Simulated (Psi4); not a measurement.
# UB3LYP/6-31G(d) (Cartesian functions) run of C2F3Si (SMILES [C]#C[Si](F)(F)F)

Aim: the vertical doublet–quartet gap of C2F3Si at UB3LYP/6-31G* (Cartesian functions), from 2 runs. The job is set up through a Python script.

Program for the calculation: Psi4 1.11.

1 further run of the same task is left out (set aside as unsound or not needed).

### Step 1. The molecule

C2F3Si has 6 atoms, charge 0, and is taken as a doublet. SMILES: `[C]#C[Si](F)(F)F`. Geometry: relaxed at PBE0-D4/def2-TZVP.

Bond lengths: C1–C2 1.209 Å, C2–Si3 1.796 Å, Si3–F4 1.568 Å, Si3–F5 1.568 Å, Si3–F6 1.568 Å. Angles: C1–C2–Si3 180.0°, C2–Si3–F4 110.5°, C2–Si3–F5 110.4°, C2–Si3–F6 110.5°, F4–Si3–F5 108.5°, F4–Si3–F6 108.5°, F5–Si3–F6 108.5°.

### Step 2. The energy at UB3LYP/6-31G(d) (Cartesian functions)

c2f3si.xyz

```xyz
6
C2F3Si
C     -0.330200    -2.361200     0.703200
C     -0.165800    -1.214800     0.356500
Si     0.078600     0.488400    -0.158600
F     -1.011900     0.906200    -1.204900
F      1.491100     0.664500    -0.816000
F     -0.019800     1.452900     1.073600
```

run.py

```python
import psi4

psi4.set_memory(2200000000)
psi4.set_num_threads(1)
psi4.set_output_file('c2f3si.out', False)

with open('c2f3si.xyz') as f:
    atoms = ''.join(f.readlines()[2:])
mol = psi4.geometry('0 2\n' + atoms + 'symmetry c1\nno_reorient\nno_com')

options = {'basis': '6-31G*', 'reference': 'uks', 'puream': False, 'e_convergence': 1e-09, 'd_convergence': 1e-08, 'scf_type': 'pk', 'dft_radial_points': 99, 'dft_spherical_points': 590, 'maxiter': 100}
psi4.set_options(options)

energy_value, wavefunction = psi4.energy("b3lyp", return_wfn=True)
print(f'total energy {energy_value:.8f} hartree = {energy_value * 27.211386:.5f} eV')
```

On the command line:

```
$ python run.py
```

c2f3si.out (excerpt; [...] marks lines left out):

```text
[...]
  Running in c1 symmetry.
[...]
  Nuclear repulsion =  286.699050461002571
[...]
  Multiplicity = 2
[...]
  Nalpha       = 27
  Nbeta        = 26
[...]
    Number of basis functions: 94
[...]
   @UKS iter   1:  -664.99581447145169   -4.83592e-01   8.27905e-03 DIIS/ADIIS
[...]
   @UKS iter  13:  -665.24111734613484   -3.46745e-11   9.26412e-09 DIIS
[...]
   @S^2 Observed:                7.753942909E-01
[...]
    Orbital Energies [Eh]
    ---------------------
    Alpha Occupied:
       1A    -66.265882     2A    -24.725220     3A    -24.725208
       4A    -24.725196     5A    -10.287109     6A    -10.221997
       7A     -5.402417     8A     -3.762685     9A     -3.762685
      10A     -3.760666    11A     -1.239977    12A     -1.211546
      13A     -1.211522    14A     -0.797210    15A     -0.617443
      16A     -0.537784    17A     -0.525142    18A     -0.525130
      19A     -0.470396    20A     -0.470391    21A     -0.459106
      22A     -0.447873    23A     -0.447855    24A     -0.429216
      25A     -0.409179    26A     -0.337139    27A     -0.337138
    Alpha Virtual:
[...]
  @UKS Final Energy:  -665.24111734613484
   => Energetics <=
    Nuclear Repulsion Energy =            286.6990504610025710
    One-Electron Energy =               -1491.5908466833509465
    Two-Electron Energy =                 590.7251596668206730
    DFT Exchange-Correlation Energy =     -51.0744807906071756
    Empirical Dispersion Energy =           0.0000000000000000
    VV10 Nonlocal Energy =                  0.0000000000000000
    Total Energy =                       -665.2411173461348426
[...]
 Multipole Moments:
 ------------------------------------------------------------------------------------
     Multipole            Electronic (a.u.)      Nuclear  (a.u.)        Total (a.u.)
 ------------------------------------------------------------------------------------
 L = 1.  Multiply by 2.5417464519 to convert [e a0] to [Debye]
 Dipole X            :         -4.3399038            4.2688913           -0.0710125
 Dipole Y            :        -24.2944755           23.7992108           -0.4952646
 Dipole Z            :          8.4418955           -8.2919293            0.1499662
 Magnitude           :                                                    0.5223215
[...]
```

On the terminal:

```text
total energy -665.24111735 hartree = -18102.13283 eV
```

Wall time 14 s (1 thread of Intel Xeon 6975P-C (Granite Rapids), shared host); peak memory 1.1 GiB.

### Step 3. The quartet, same level

c2f3si.xyz is that of step 2.

job.py

```python
import psi4

psi4.set_memory(2200000000)
psi4.set_num_threads(1)
psi4.set_output_file('psi4.out', False)

with open('c2f3si.xyz') as f:
    atoms = ''.join(f.readlines()[2:])
molecule = psi4.geometry('0 4\n' + atoms + 'symmetry c1\nno_reorient\nno_com')

options = {'reference': 'uks', 'puream': False, 'e_convergence': 1e-09, 'd_convergence': 1e-08, 'scf_type': 'pk', 'dft_radial_points': 99, 'dft_spherical_points': 590, 'maxiter': 100}
psi4.set_options(options)

e, wfn = psi4.energy("b3lyp/6-31G*", return_wfn=True)
print('E =', round(e, 9))
```

On the command line:

```
$ python job.py
```

psi4.out (excerpt; [...] marks lines left out):

```text
[...]
  Running in c1 symmetry.
[...]
  Nuclear repulsion =  286.699050461002571
[...]
  Multiplicity = 4
[...]
  Nalpha       = 28
  Nbeta        = 25
[...]
    Number of basis functions: 94
[...]
   @UKS iter   1:  -664.85563745580907   -3.43415e-01   7.27984e-03 ADIIS/DIIS
[...]
   @UKS iter  67:  -665.05663832745086   -3.17186e-11   7.61225e-10 DIIS
[...]
   @S^2 Observed:                3.761500811E+00
[...]
    Orbital Energies [Eh]
    ---------------------
    Alpha Occupied:
       1A    -66.252201     2A    -24.715876     3A    -24.715377
       4A    -24.715231     5A    -10.295868     6A    -10.252038
       7A     -5.388335     8A     -3.748975     9A     -3.748529
      10A     -3.746620    11A     -1.230888    12A     -1.202594
      13A     -1.202583    14A     -0.853800    15A     -0.618522
      16A     -0.540026    17A     -0.517524    18A     -0.516313
      19A     -0.464701    20A     -0.462184    21A     -0.461859
      22A     -0.444209    23A     -0.440125    24A     -0.420855
      25A     -0.420739    26A     -0.412814    27A     -0.366632
      28A     -0.145035
    Alpha Virtual:
[...]
  @UKS Final Energy:  -665.05663832745086
   => Energetics <=
    Nuclear Repulsion Energy =            286.6990504610025710
    One-Electron Energy =               -1491.5334296840437673
    Two-Electron Energy =                 590.8992610235337679
    DFT Exchange-Correlation Energy =     -51.1215201279434766
    Empirical Dispersion Energy =           0.0000000000000000
    VV10 Nonlocal Energy =                  0.0000000000000000
    Total Energy =                       -665.0566383274508553
[...]
 Multipole Moments:
 ------------------------------------------------------------------------------------
     Multipole            Electronic (a.u.)      Nuclear  (a.u.)        Total (a.u.)
 ------------------------------------------------------------------------------------
 L = 1.  Multiply by 2.5417464519 to convert [e a0] to [Debye]
 Dipole X            :         -4.3741589            4.2688913           -0.1052676
 Dipole Y            :        -24.5260168           23.7992108           -0.7268060
 Dipole Z            :          8.4960756           -8.2919293            0.2041464
 Magnitude           :                                                    0.7622362
[...]
```

The script printed:

```text
E = -665.056638327
```

Wall time 57 s (1 thread of Intel Xeon 6975P-C (Granite Rapids), shared host); peak memory 1.1 GiB.

### Step 4. What came out

Level: UB3LYP/6-31G* (Cartesian functions).

```
                                        quantity          value
                           doublet: total energy  -665.24112 Eh
                          doublet: dipole moment         1.33 D
     doublet: HOMO energy (highest over α and β)       -8.81 eV
      doublet: LUMO energy (lowest over α and β)       -5.73 eV
                                   doublet: ⟨S²⟩          0.775
                           quartet: total energy  -665.05664 Eh
                          quartet: dipole moment         1.94 D
     quartet: HOMO energy (highest over α and β)       -3.95 eV
                                   quartet: ⟨S²⟩          3.762
vertical energy of the quartet above the doublet       5.020 eV
```

At this shape the quartet lies 5.02 eV (116 kcal/mol) above the doublet.
